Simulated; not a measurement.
**H₇PSi₂ with the probe K+: a probe moved round a molecule**

How does the energy of H₇PSi₂ (SMILES [SiH3]P[SiH3]) with the probe K+ change over two coordinates at once? A grid of runs gives the map.

Computed with an electronic-structure code. Level: RKS PBE-D4/def2-SVP.

## (1) Starting geometry

SMILES `[SiH3]P[SiH3]`, 10 atoms, charge 0, spin multiplicity 1.

Atoms are counted from 1 here; the program's logs count them from 0.

Bond lengths: Si1–P2 2.280 Å, Si1–H4 1.504 Å, Si1–H5 1.507 Å, Si1–H6 1.504 Å, P2–Si3 2.280 Å, P2–H7 1.444 Å, Si3–H8 1.504 Å, Si3–H9 1.504 Å, Si3–H10 1.507 Å. Angles: P2–Si1–H4 108.2°, P2–Si1–H5 114.1°, P2–Si1–H6 107.4°, H4–Si1–H5 109.0°, H4–Si1–H6 109.0°, H5–Si1–H6 108.9°, Si1–P2–Si3 96.2°, Si1–P2–H7 94.1°, Si3–P2–H7 94.1°, P2–Si3–H8 108.3°, P2–Si3–H9 107.4°, P2–Si3–H10 114.1°, H8–Si3–H9 109.0°, H8–Si3–H10 109.0°, H9–Si3–H10 108.9°.

As a file:

```xyz
10
H7PSi2
Si   -1.3140    0.7525   -0.7869
P    -0.4910   -1.2966   -0.2195
Si    1.2410   -0.5255    1.0468
H    -2.3327    0.5654   -1.8780
H    -0.2667    1.7294   -1.2544
H    -1.9965    1.3159    0.4292
H     0.3046   -1.4243   -1.4173
H     2.1566   -1.6811    1.3463
H     0.6620   -0.0123    2.3366
H     2.0366    0.5765    0.3971
```

This geometry comes from a loose relaxation at PBE in a small basis, which is not shown.

## (2) Relaxing the molecule

Contents of input.yaml:

```yaml
crystal:
  periodic: [false, false, false]
  atoms:
    - { symbol: Si, position_ang: [-1.313968, 0.75253, -0.786908] }
    - { symbol: P, position_ang: [-0.491013, -1.296574, -0.219497] }
    - { symbol: Si, position_ang: [1.241047, -0.525529, 1.046805] }
    - { symbol: H, position_ang: [-2.332742, 0.565405, -1.877959] }
    - { symbol: H, position_ang: [-0.26667, 1.729391, -1.254401] }
    - { symbol: H, position_ang: [-1.996523, 1.315899, 0.429209] }
    - { symbol: H, position_ang: [0.304629, -1.424303, -1.417261] }
    - { symbol: H, position_ang: [2.156649, -1.681059, 1.346345] }
    - { symbol: H, position_ang: [0.662004, -0.012307, 2.336587] }
    - { symbol: H, position_ang: [2.036598, 0.576549, 0.39707] }
basis:
  gaussian: { orbitals: def2-SVP }
hamiltonian:
  xc: pbe
  dispersion: d4
output:
  forces: true
relax:
  f_tol: 0.003
  max_steps: 120
```

Command:

```bash
$ dft run input.yaml --threads 1 --pin off --max-ram 2560MiB --backend cpu --events-out ev --progress --plain --runs-dir out
```

Log:

```text
Warning: RAYON_NUM_THREADS=1 ignored (pool sized by the plan → 1); use --threads N
The last accepted step is kept in <dir> (removed where the run ends without a failure and the disk answers)
Engine: dft, aarch64-unknown-linux-gnu
Functional definition: PBE
  parameter kappa = 0.804
  parameter beta = 0.06672455060314922
  exchange = pbe_x(kappa = kappa, mu = beta*pi^2/3)
  correlation = pbe_c(beta = beta)
1005 factors; their error is unknown
mean field evaluation 1: about -25136.1145 eV, gradient 1.5e1 eV
mean field evaluation 2: about -25137.0027 eV, gradient 6.8e0 eV
mean field evaluation 4: about -25137.1940 eV, gradient 6.1e-1 eV
mean field evaluation 8: about -25137.1250 eV, gradient 1.1e-1 eV
mean field evaluation 16: about -25137.1251 eV, gradient 9.1e-6 eV
mean field -25137.12505049 eV, -923.7723070502 hartree, gradient 9.1e-6 eV, S^2 0.000000; 0 other end points of the search recorded, 0 dependent functions left out
the calculation of the forces begins
reference -25137.12508696 eV, -923.7723083906 hartree; 25, 25 occupied and 64, 64 virtual orbitals, 1005 factors
relax step   1: F+E_penalty+E_count = -25137.36714984 eV  Δ(F+E_penalty+E_count) = +0.000e0 eV  max|allowed force component| = 2.298e-2 eV/Å  Δτ_max = 0.0000 Å  (24 SCF iters, accepted)
these checks for a lower state are left out or cut short: starts, cluster_reference, orbital_swaps, neighbouring_geometries, increment
1005 factors; their error is unknown
mean field -25137.12507297 eV, -923.7723078763 hartree, gradient 2.6e-5 eV, S^2 0.000000; 0 other end points of the search recorded, 0 dependent functions left out
the calculation of the forces begins
reference -25137.12510945 eV, -923.7723092168 hartree; 25, 25 occupied and 64, 64 virtual orbitals, 1005 factors
relax step   2: F+E_penalty+E_count = -25137.36719817 eV  Δ(F+E_penalty+E_count) = -4.833e-5 eV  max|allowed force component| = 7.051e-3 eV/Å  Δτ_max = 0.0034 Å  (20 SCF iters, accepted)
these checks for a lower state are left out or cut short: starts, cluster_reference, orbital_swaps, neighbouring_geometries, increment
1005 factors; their error is unknown
mean field -25137.12500355 eV, -923.7723053252 hartree, gradient 3.9e-5 eV, S^2 0.000000; 0 other end points of the search recorded, 0 dependent functions left out
the calculation of the forces begins
reference -25137.12504002 eV, -923.7723066654 hartree; 25, 25 occupied and 64, 64 virtual orbitals, 1005 factors
relax step   3: F+E_penalty+E_count = -25137.36721929 eV  Δ(F+E_penalty+E_count) = -2.112e-5 eV  max|allowed force component| = 4.601e-3 eV/Å  Δτ_max = 0.0017 Å  (17 SCF iters, accepted)
these checks for a lower state are left out or cut short: starts, cluster_reference, orbital_swaps, neighbouring_geometries, increment
1005 factors; their error is unknown
mean field -25137.12496237 eV, -923.7723038117 hartree, gradient 6.4e-5 eV, S^2 0.000000; 0 other end points of the search recorded, 0 dependent functions left out
the calculation of the forces begins
reference -25137.12499883 eV, -923.7723051518 hartree; 25, 25 occupied and 64, 64 virtual orbitals, 1005 factors
relax step   4: F+E_penalty+E_count = -25137.36722664 eV  Δ(F+E_penalty+E_count) = -7.355e-6 eV  max|allowed force component| = 3.736e-3 eV/Å  Δτ_max = 0.0013 Å  (17 SCF iters, accepted)
these checks for a lower state are left out or cut short: starts, cluster_reference, orbital_swaps, neighbouring_geometries, increment
1005 factors; their error is unknown
mean field evaluation 32: about -25137.1249 eV, gradient 7.3e-2 eV
mean field -25137.12490381 eV, -923.7723016596 hartree, gradient 1.5e-5 eV, S^2 0.000000; 0 other end points of the search recorded, 0 dependent functions left out
the calculation of the forces begins
reference -25137.12494026 eV, -923.7723029995 hartree; 25, 25 occupied and 64, 64 virtual orbitals, 1005 factors
relax step   5: F+E_penalty+E_count = -25137.36723495 eV  Δ(F+E_penalty+E_count) = -8.310e-6 eV  max|allowed force component| = 8.046e-4 eV/Å  Δτ_max = 0.0028 Å  (20 SCF iters, accepted)
1005 factors; their error is unknown
mean field -25137.12490381 eV, -923.7723016596 hartree, gradient 1.5e-5 eV, S^2 0.000000; 1 other end points of the search recorded, 0 dependent functions left out
the calculation of the forces begins
reference -25137.12494026 eV, -923.7723029995 hartree; 25, 25 occupied and 64, 64 virtual orbitals, 1005 factors
Total energy: -25137.36727141 eV, -923.7812085049 hartree
Atom 0 at    -1.312122     0.750802    -0.785804 Å, force    -0.000588    -0.000466     0.000324 eV/Å
Atom 1 at    -0.491090    -1.298344    -0.220659 Å, force    -0.000369     0.000398     0.000793 eV/Å
Atom 2 at     1.238820    -0.525273     1.045144 Å, force    -0.000458    -0.000517     0.000431 eV/Å
Atom 3 at    -2.331597     0.570748    -1.877089 Å, force     0.000179     0.000190     0.000159 eV/Å
Atom 4 at    -0.261899     1.725705    -1.250467 Å, force     0.000637     0.000367    -0.000206 eV/Å
Atom 5 at    -1.992237     1.313218     0.432033 Å, force     0.000225    -0.000319     0.000033 eV/Å
Atom 6 at     0.303336    -1.428129    -1.417921 Å, force     0.000380    -0.000404    -0.000805 eV/Å
Atom 7 at     2.158949    -1.676146     1.347643 Å, force    -0.000045     0.000305    -0.000030 eV/Å
Atom 8 at     0.657529    -0.011114     2.333455 Å, force    -0.000238    -0.000114    -0.000275 eV/Å
Atom 9 at     2.030320     0.578536     0.393656 Å, force     0.000278     0.000561    -0.000425 eV/Å
Dipole moment:     0.099738     0.088890    -0.077000 e Å
```

Run time: 14 s. Hardware: 1 thread of Arm Neoverse V2, shared host; peak memory 0.12 GiB.

Along the way:

| step | energy from step 1 (eV) | largest force component (eV/Å) |
| --- | --- | --- |
| 1 | 0.0000 | 0.0230 |
| 2 | 0.0000 | 0.0071 |
| 3 | -0.0001 | 0.0046 |
| 4 | -0.0001 | 0.0037 |
| 5 | -0.0001 | 0.0008 |

Close pairs (by a distance rule), those that changed most:

| bond | before (Å) | after (Å) | change (Å) |
| --- | --- | --- | --- |
| P2–Si3 | 2.280 | 2.279 | -0.001 |
| Si1–P2 | 2.280 | 2.279 | -0.001 |
| P2–H7 | 1.444 | 1.443 | -0.001 |
| Si1–H4 | 1.504 | 1.504 | -0.000 |
| Si3–H8 | 1.504 | 1.504 | -0.000 |
| Si3–H10 | 1.507 | 1.506 | -0.000 |
| Si1–H5 | 1.507 | 1.506 | -0.000 |
| Si3–H9 | 1.504 | 1.504 | -0.000 |

## (3) The part K+ alone, at the geometry typed

Contents of input.yaml:

```yaml
crystal:
  periodic: [false, false, false]
  atoms:
    - { symbol: K, position_ang: [0.0, 0.0, 0.0] }
total_charge: 1
basis:
  gaussian: { orbitals: def2-SVP }
hamiltonian:
  xc: pbe
```

Command:

```bash
$ dft run input.yaml --threads 1 --pin off --max-ram 2560MiB --backend cpu --events-out ev --progress --plain --runs-dir out
```

Log:

```text
Warning: RAYON_NUM_THREADS=1 ignored (pool sized by the plan → 1); use --threads N
Engine: dft, aarch64-unknown-linux-gnu
Functional definition: PBE
  parameter kappa = 0.804
  parameter beta = 0.06672455060314922
  exchange = pbe_x(kappa = kappa, mu = beta*pi^2/3)
  correlation = pbe_c(beta = beta)
231 factors; their error is unknown
mean field evaluation 1: about -16311.8972 eV, gradient 4.8e-2 eV
mean field evaluation 2: about -16311.8610 eV, gradient 7.0e-2 eV
mean field evaluation 4: about -16311.8611 eV, gradient 6.8e-5 eV
mean field evaluation 8: about -16311.8611 eV, gradient 2.0e-6 eV
mean field -16311.86105162 eV, -599.4498370704 hartree, gradient 2.0e-6 eV, S^2 0.000000; 0 other end points of the search recorded, 0 dependent functions left out
reference -16311.86106573 eV, -599.4498375890 hartree; 9, 9 occupied and 15, 15 virtual orbitals, 231 factors
Total energy: -16311.86106573 eV, -599.4498375890 hartree
```

Wall time 0.35 s (1 thread of Arm Neoverse V2, shared host); peak memory 0.074 GiB.

## (4) Plan of the scan


The axes are (1) x of the probe's K atom: 19 values from −6.48 Å; (2) z of the probe's K atom: 15 values from −5.04 Å.

Nothing else is relaxed (molecule and probe rigid). Energies count from molecule and probe far apart, each relaxed in its own basis (no counterpoise correction). Points are written as (first, second).

The probe K+ moves over a plane: the plane through the molecule's long axis and the normal of its main plane. The molecule is turned into the frame of its main axes, as the inputs below show.

Of the runs on the grid, 3 are shown in the steps below; the others differ only in the two coordinates.

(Continued in part 2 of 2.)
